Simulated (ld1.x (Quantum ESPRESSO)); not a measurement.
# Pseudopotential generation for Ru: TM, LDA (PW92)

Do these settings give a usable potential? It is generated, then checked for transferability, scattering, ghosts and hardness.

Method: ld1.x (Quantum ESPRESSO) 7.5, LDA (PW92), scalar-relativistic.

**1. Settings**

The settings as typed:

```
element                 : ruthenium (Ru, Z = 44)
type                    : norm-conserving Troullier–Martins (Kleinman–Bylander form)
frozen core             : [Kr]
valence charge          : 8
reference configuration : 4d6 5s0 5p0 (charge +2)
partial waves           : 5p (bound, empty): rc 2.35 bohr; 4d (bound): rc 1.90 bohr; 5s (bound, empty): rc 1.75 bohr
local potential         : the s channel
core correction         : Bessel-smoothed model core, default radius (core density twice the valence density)
```

The nodes and maxima of the atom's own shells, from an earlier all-electron run, set the scale for the radii.

All-electron outer shells of the reference configuration (LDA (PW92), scalar-relativistic, ld1.x):

| shell | level (eV) | outermost node (bohr) | outermost maximum (bohr) |
| --- | --- | --- | --- |
| 4p | -66.56 | 0.49 | 0.98 |
| 4d | -24.38 | 0.48 | 1.20 |
| 5s | -19.38 | 1.22 | 2.41 |
| 5p | -13.60 | 1.37 | 2.87 |
| 4f | -4.02 | – | 5.70 |

**2. Generation**

Ru.in reads:

```
 &input
   title='Ru', zed=44., rel=1, dft='PW', iswitch=3,
   config='[Kr] 4d6 5s0 5p0',
   nld=3, rlderiv=2.55, eminld=-4.0, emaxld=5.0, deld=0.02
 /
 &inputp
   pseudotype=2, tm=.true., lloc=0,
   nlcc=.true., new_core_ps=.true.,
   file_pseudopw='Ru.UPF', file_wfcaegen='ae.wfc', file_wfcncgen='nc.wfc', file_beta='beta', file_chi='chi'
 /
3
5P  2  1   0.00   0.00  2.35  2.35  0.0
4D  3  2   6.00   0.00  1.90  1.90  0.0
5S  1  0   0.00   0.00  1.75  1.75  0.0
 &test
   configts(1)='4d6 5s0 5p0'
 /
```

The run is started by

```console
ld1.x < Ru.in > Ru.out
```

The output, Ru.out (without the banner and most projector matrices):

```text
     Program LD1 v.7.5
     --------------------------- All-electron run ----------------------------

     Ru
     scalar relativistic calculation

     atomic number is 44.00
     dft =PW   lsd =0 sic =0 latt =0  beta=0.20 tr2=1.0E-14
     Exchange-correlation= PW
                           (   1   4   0   0   0   0   0)
     mesh =1233 r(mesh) = 101.06970 a.u. xmin = -7.00 dx = 0.01250
     1 Ry =  13.60569312 eV, c = 137.03599908

     n l     nl                  e(Ry)          e(Ha)          e(eV)
     1 0     1S 1( 2.00)     -1611.7491      -805.8746    -21928.9643
     2 0     2S 1( 2.00)      -233.0805      -116.5403     -3171.2218
     2 1     2P 1( 6.00)      -209.0545      -104.5273     -2844.3320
     3 0     3S 1( 2.00)       -42.2405       -21.1202      -574.7112
     3 1     3P 1( 6.00)       -34.3454       -17.1727      -467.2925
     4 0     4S 1( 2.00)        -7.1004        -3.5502       -96.6065
     4 1     4P 1( 6.00)        -4.8920        -2.4460       -66.5593
     3 2     3D 1(10.00)       -21.5999       -10.8000      -293.8820
     4 2     4D 1( 6.00)        -1.7917        -0.8959       -24.3777
     5 0     5S 1( 0.00)        -1.4247        -0.7123       -19.3839
     5 1     5P 1( 0.00)        -0.9996        -0.4998       -13.5998

     final scf error:  5.6E-15 reached in  28 iterations

     Etot =   -9050.642309 Ry,   -4525.321155 Ha, -123140.261824 eV

     Ekin =    9356.752482 Ry,    4678.376241 Ha,  127305.102892 eV
     Encl =  -21780.244732 Ry,  -10890.122366 Ha, -296335.325963 eV
     Eh   =    3629.377067 Ry,    1814.688533 Ha,   49380.190599 eV
     Exc  =    -256.527126 Ry,    -128.263563 Ha,   -3490.229353 eV

     normalization and overlap integrals

     s(1S/1S) =  1.000000  <r> =   0.0335  <r2> =    0.0015  r(max) =   0.0216
     s(2S/2S) =  1.000000  <r> =   0.1458  <r2> =    0.0251  r(max) =   0.1229
     s(2P/2P) =  1.000000  <r> =   0.1270  <r2> =    0.0197  r(max) =   0.0981
     s(3S/3S) =  1.000000  <r> =   0.4034  <r2> =    0.1864  r(max) =   0.3600
     s(3P/3P) =  1.000000  <r> =   0.4036  <r2> =    0.1894  r(max) =   0.3555
     s(4S/4S) =  1.000000  <r> =   1.0148  <r2> =    1.1675  r(max) =   0.9078
     s(4P/4P) =  1.000000  <r> =   1.1196  <r2> =    1.4367  r(max) =   0.9785
     s(3D/3D) =  1.000000  <r> =   0.3844  <r2> =    0.1770  r(max) =   0.3022
     s(4D/4D) =  1.000000  <r> =   1.5278  <r2> =    2.7894  r(max) =   1.1952
     s(5S/5S) =  1.000000  <r> =   2.7126  <r2> =    8.2644  r(max) =   2.4068
     s(5P/5P) =  1.000000  <r> =   3.2489  <r2> =   11.8950  r(max) =   2.8671

     ------------------------ End of All-electron run ------------------------

     --------------------- Generating NC pseudopotential ---------------------

      Generating local pot.: lloc=0, matching radius rcloc =   1.7500

      Computing core charge for nlcc:

       r > 1.12 : true rho core
      Core charge pseudized with two Bessel functions
      Integrated core pseudo-charge :  11.67

      Wfc   5P  rcut= 2.377  Using Troullier-Martins method

      Wfc   4D  rcut= 1.898  Using Troullier-Martins method

     ------------------- End of pseudopotential generation -------------------

     [... the all-electron block is printed once more ...]


     Computing logarithmic derivative in   2.54614
     Computing logarithmic derivative in   2.54614
     Computing the partial wave expansion
       no projector for channel:   0
     R is outside the sphere for l=    1 j= 0.00
     R is outside the sphere for l=    2 j= 0.00

     ---------------------- Testing the pseudopotential ----------------------

     Ru
     scalar relativistic calculation

     atomic number is 44.00   valence charge is  8.00
     dft =PW   lsd =0 sic =0 latt =0  beta=0.20 tr2=1.0E-14
     mesh =1233 r(mesh) = 101.06970 xmin = -7.00 dx = 0.01250

     n l     nl             e AE (Ry)        e PS (Ry)    De AE-PS (Ry)
     3 2     4D   1( 6.00)       -1.79173       -1.79174        0.00000
     1 0     5S   1( 0.00)       -1.42469       -1.42468       -0.00001
     2 1     5P   1( 0.00)       -0.99957       -0.99957       -0.00000

     eps = 5.8E-16  iter =  4

     Etot =   -9050.642309 Ry,   -4525.321155 Ha, -123140.261824 eV
     Etotps =   -50.308440 Ry,     -25.154220 Ha,    -684.481192 eV

     Ekin =      31.794797 Ry,      15.897398 Ha,     432.590249 eV
     Encl =     -23.390861 Ry,     -11.695431 Ha,    -318.248878 eV
     Ehrt =      21.218111 Ry,      10.609055 Ha,     288.687104 eV
     Ecxc =     -27.497678 Ry,     -13.748839 Ha,    -374.124972 eV
     (Ecc =     -19.004346 Ry,      -9.502173 Ha,    -258.567293 eV)
     Epseu=     -52.432808 Ry,     -26.216404 Ha,    -713.384695 eV

     ---------------------- End of pseudopotential test ----------------------
```

It took 1.8 s on 1 thread of Neoverse-V1, shared host. This counts the later configuration tests of the new file too.

Partial waves on a coarse radial grid (AE all-electron, PS pseudo):

```
r (bohr)    4d AE   4d PS    5s AE   5s PS
   0.118  -0.2255  0.0048  -0.1307  0.1087
   0.235  -0.4206  0.0358   0.1695  0.1973
   0.353  -0.3021  0.1112   0.1924  0.2527
   0.470  -0.0314  0.2318  -0.0074  0.2689
   0.588   0.2573  0.3856  -0.2155  0.2534
   0.705   0.4959  0.5456  -0.3331  0.2218
   0.822   0.6688  0.6870  -0.3513  0.1896
   0.940   0.7796  0.7917  -0.2913  0.1669
   1.058   0.8382  0.8517  -0.1824  0.1593
   1.175   0.8576  0.8707  -0.0509  0.1699
   1.292   0.8498  0.8595   0.0859  0.2026
   1.410   0.8232  0.8285   0.2178  0.2618
   1.528   0.7847  0.7866   0.3365  0.3455
   1.645   0.7394  0.7398   0.4378  0.4383
   1.763   0.6900  0.6901   0.5224  0.5224
   1.880   0.6397  0.6397   0.5887  0.5887
   1.998   0.5892  0.5892   0.6391  0.6391
   2.115   0.5404  0.5404   0.6740  0.6740
   2.232   0.4937  0.4937   0.6958  0.6958
   2.350   0.4490  0.4490   0.7061  0.7061
   2.468   0.4070  0.4070   0.7064  0.7064
   2.585   0.3683  0.3683   0.6985  0.6985
   2.702   0.3324  0.3324   0.6839  0.6839
   2.820   0.2990  0.2990   0.6638  0.6638
   2.938   0.2684  0.2684   0.6395  0.6395
   3.055   0.2407  0.2407   0.6123  0.6123
```

[end of part 1 of 2]
